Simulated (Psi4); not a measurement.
# M06-2X/def2-SVP (core potential) run of Sb2H4

Aim: the vertical ionisation energy of Sb2H4 at M06-2X/def2-SVP (core potential), from 2 runs. 

Program for the calculation: Psi4 1.11.

**1. The system as given**

Sb2H4 has 6 atoms, charge 0, and is taken as a singlet. Geometry: a GFN2-xTB relaxation, a rough one for these elements and not checked as a minimum.

Bond lengths: Sb1–Sb2 2.758 Å, Sb1–H3 1.697 Å, Sb1–H4 1.695 Å, Sb2–H5 1.697 Å, Sb2–H6 1.696 Å. Angles: Sb1–Sb2–H5 89.3°, Sb1–Sb2–H6 89.4°, Sb2–Sb1–H3 89.3°, Sb2–Sb1–H4 89.2°, H5–Sb2–H6 87.3°, H3–Sb1–H4 87.3°.

**2. Energy and gradient at M06-2X/def2-SVP (core potential)**

Input file job.dat:

```
memory 1600 mb

molecule mol {
  0 1
  Sb
  Sb 1 r2
  H 1 r3 2 a3
  H 1 r4 3 a4 2 d4
  H 2 r5 1 a5 4 d5
  H 2 r6 5 a6 1 d6

  r2 = 2.758409
  r3 = 1.69684
  a3 = 89.30341
  r4 = 1.69505
  a4 = 87.30627
  d4 = 89.26761
  r5 = 1.696745
  a5 = 89.32316
  d5 = 179.17946
  r6 = 1.695696
  a6 = 87.30135
  d6 = 89.44902
  symmetry c1
}

set puream true
set e_convergence 1e-09
set d_convergence 1e-08
set scf_type pk
set dft_radial_points 99
set dft_spherical_points 590

e_tot, wfn = gradient("m06-2x/def2-SVP", return_wfn=True)
oeprop(wfn, "MULLIKEN_CHARGES", "LOWDIN_CHARGES", "MAYER_INDICES")
```

Run with:

```bash
psi4 job.dat job.out -n 1
```

job.out, cut to the lines that bear on the results:

```text
[...]
    !!!  WARNING: ECP capability is in beta. Please check occupations closely.  !!!
[...]
  Running in c1 symmetry.
[...]
  Nuclear repulsion =  146.287525372294908
[...]
  Multiplicity = 1
[...]
  Nalpha       = 25
  Nbeta        = 25
[...]
    Number of basis functions: 72
[...]
   @RKS iter   1:  -482.58445349339752   -3.45494e+00   5.84895e-03 DIIS/ADIIS
[...]
   @RKS iter  10:  -482.69437607173370   -8.98126e-12   5.18048e-09 DIIS
[...]
    Orbital Energies [Eh]
    ---------------------
    Doubly Occupied:
       1A     -5.951706     2A     -5.951675     3A     -4.151747
       4A     -4.151699     5A     -4.151580     6A     -4.151325
       7A     -4.146238     8A     -4.146199     9A     -1.438821
      10A     -1.435993    11A     -1.435079    12A     -1.433469
      13A     -1.432446    14A     -1.430524    15A     -1.430379
      16A     -1.429241    17A     -1.427465    18A     -1.426705
      19A     -0.678252    20A     -0.597557    21A     -0.409005
      22A     -0.375305    23A     -0.358018    24A     -0.341070
      25A     -0.282162
[...]
  @RKS Final Energy:  -482.69437607173370
   => Energetics <=
    Nuclear Repulsion Energy =            146.2875253722949083
    One-Electron Energy =               -1133.8491766578279112
    Two-Electron Energy =                 524.3173724303070458
    DFT Exchange-Correlation Energy =     -19.4500972165077890
    Empirical Dispersion Energy =           0.0000000000000000
    VV10 Nonlocal Energy =                  0.0000000000000000
    Total Energy =                       -482.6943760717337568
[...]
 Multipole Moments:
 ------------------------------------------------------------------------------------
     Multipole            Electronic (a.u.)      Nuclear  (a.u.)        Total (a.u.)
 ------------------------------------------------------------------------------------
 L = 1.  Multiply by 2.5417464519 to convert [e a0] to [Debye]
 Dipole X            :          0.0348354           -0.0355384           -0.0007030
 Dipole Y            :          0.0342025           -0.0346537           -0.0004512
 Dipole Z            :         -0.0100840            0.0089622           -0.0011218
 Magnitude           :                                                    0.0013987
[...]
  -Total Gradient:
     Atom            X                  Y                   Z
    ------   -----------------  -----------------  -----------------
       1       -0.001940699418     0.001564594122     0.012066906681
       2        0.001366884283    -0.001908754910    -0.012137994078
       3       -0.003232255263    -0.006655890313     0.001728148709
       4        0.007346780370     0.002873093214     0.001728510712
       5       -0.006870636603    -0.002824751212    -0.001758735542
       6        0.003322740985     0.006944536883    -0.001623580070
[...]
  Mulliken Charges: (a.u.)
   Center  Symbol    Alpha    Beta     Spin     Total
       1    SB    11.43478 11.43478  0.00000  0.13045
       2    SB    11.43476 11.43476  0.00000  0.13047
       3     H     0.53259  0.53259  0.00000 -0.06519
       4     H     0.53262  0.53262  0.00000 -0.06524
       5     H     0.53263  0.53263  0.00000 -0.06526
       6     H     0.53261  0.53261  0.00000 -0.06522
   Total alpha = 25.00000, Total beta = 25.00000, Total charge = -0.00000
  Lowdin Charges: (a.u.)
   Center  Symbol    Alpha    Beta     Spin     Total
[...]
```

It took 17 s on 1 thread of Intel Xeon 6975P-C (Granite Rapids), shared host; peak memory 1 GiB.

**3. The doublet cation: the energy at UM06-2X/def2-SVP (core potential)**

Input file h4sb2.py:

```python
import psi4

psi4.set_memory(1600000000)
psi4.set_num_threads(1)
psi4.set_output_file('psi4.out', False)

geom = psi4.geometry("""
1 2
Sb
Sb 1 2.758409
H 1 1.69684 2 89.30341
H 1 1.69505 3 87.30627 2 89.26761
H 2 1.696745 1 89.32316 4 179.17946
H 2 1.695696 5 87.30135 1 89.44902
symmetry c1
""")

psi4.set_options({
    'basis': 'def2-SVP',
    'reference': 'uks',
    'puream': True,
    'e_convergence': 1e-09,
    'd_convergence': 1e-08,
    'scf_type': 'pk',
    'dft_radial_points': 99,
    'dft_spherical_points': 590,
    'maxiter': 200,
})

energy_value, wavefunction = psi4.energy("m06-2x", return_wfn=True)
psi4.oeprop(wavefunction, "QUADRUPOLE", "LOWDIN_CHARGES", "WIBERG_LOWDIN_INDICES")
print(f'm06-2x energy: {energy_value:.10f} Eh')
```

Run with:

```bash
python h4sb2.py
```

psi4.out, cut to the lines that bear on the results:

```text
[...]
    !!!  WARNING: ECP capability is in beta. Please check occupations closely.  !!!
[...]
  Running in c1 symmetry.
[...]
  Nuclear repulsion =  146.287525372294908
[...]
  Multiplicity = 2
[...]
  Nalpha       = 25
  Nbeta        = 24
[...]
    Number of basis functions: 72
[...]
   @UKS iter   1:  -482.32057250168981   -3.19106e+00   4.57554e-03 DIIS/ADIIS
[...]
   @UKS iter  14:  -482.38569342222956   -9.09495e-13   3.15870e-09 DIIS
[...]
   @S^2 Observed:                7.858813617E-01
[...]
  @UKS Final Energy:  -482.38569342222956
   => Energetics <=
    Nuclear Repulsion Energy =            146.2875253722949083
    One-Electron Energy =               -1122.7217576675516284
    Two-Electron Energy =                 513.3741341801271574
    DFT Exchange-Correlation Energy =     -19.3255953071000270
    Empirical Dispersion Energy =           0.0000000000000000
    VV10 Nonlocal Energy =                  0.0000000000000000
    Total Energy =                       -482.3856934222295649
[...]
 Multipole Moments:
 ------------------------------------------------------------------------------------
     Multipole            Electronic (a.u.)      Nuclear  (a.u.)        Total (a.u.)
 ------------------------------------------------------------------------------------
 L = 1.  Multiply by 2.5417464519 to convert [e a0] to [Debye]
 Dipole X            :          0.0349048           -0.0355384           -0.0006336
 Dipole Y            :          0.0345705           -0.0346537           -0.0000831
 Dipole Z            :         -0.0082311            0.0089622            0.0007311
 Magnitude           :                                                    0.0009710
 L = 2.  Multiply by 1.3450342976 to convert [e a0^2] to [Debye ang]
 Quadrupole XX       :        -57.1491356           20.4791133          -36.6700224
 Quadrupole XY       :          1.5550110           -0.9616393            0.5933716
[...]
```

On the terminal:

```text
m06-2x energy: -482.3856934222 Eh
```

Wall time 23 s (1 thread of Intel Xeon 6975P-C (Granite Rapids), shared host); peak memory 1 GiB.

**4. Summary of results**

At M06-2X/def2-SVP (core potential):

| quantity | value |
| --- | --- |
| singlet Sb2H4: total energy | -482.69438 Eh |
| singlet Sb2H4: dipole moment | 0.00 D |
| singlet Sb2H4: HOMO energy | -7.68 eV |
| singlet Sb2H4: LUMO energy | -0.21 eV |
| singlet Sb2H4: HOMO–LUMO gap | 7.46 eV |
| singlet Sb2H4: largest force on an atom | 0.636 eV/Å |
| doublet cation: total energy | -482.38569 Eh |
| doublet cation: HOMO energy (highest over α and β) | -14.20 eV |
| doublet cation: LUMO energy (lowest over α and β) | -9.34 eV |
| doublet cation: ⟨S²⟩ | 0.786 |
| vertical ionisation energy (to the doublet cation) | 8.400 eV |

In words: The vertical ionisation energy comes to 8.40 eV (810 kJ/mol). The largest force (singlet Sb2H4) is 0.64 eV/Å: the shape isn't a stationary point for this species at this level. −ε(HOMO) before ionisation, 7.68 eV, is 0.72 eV below this ionisation energy.
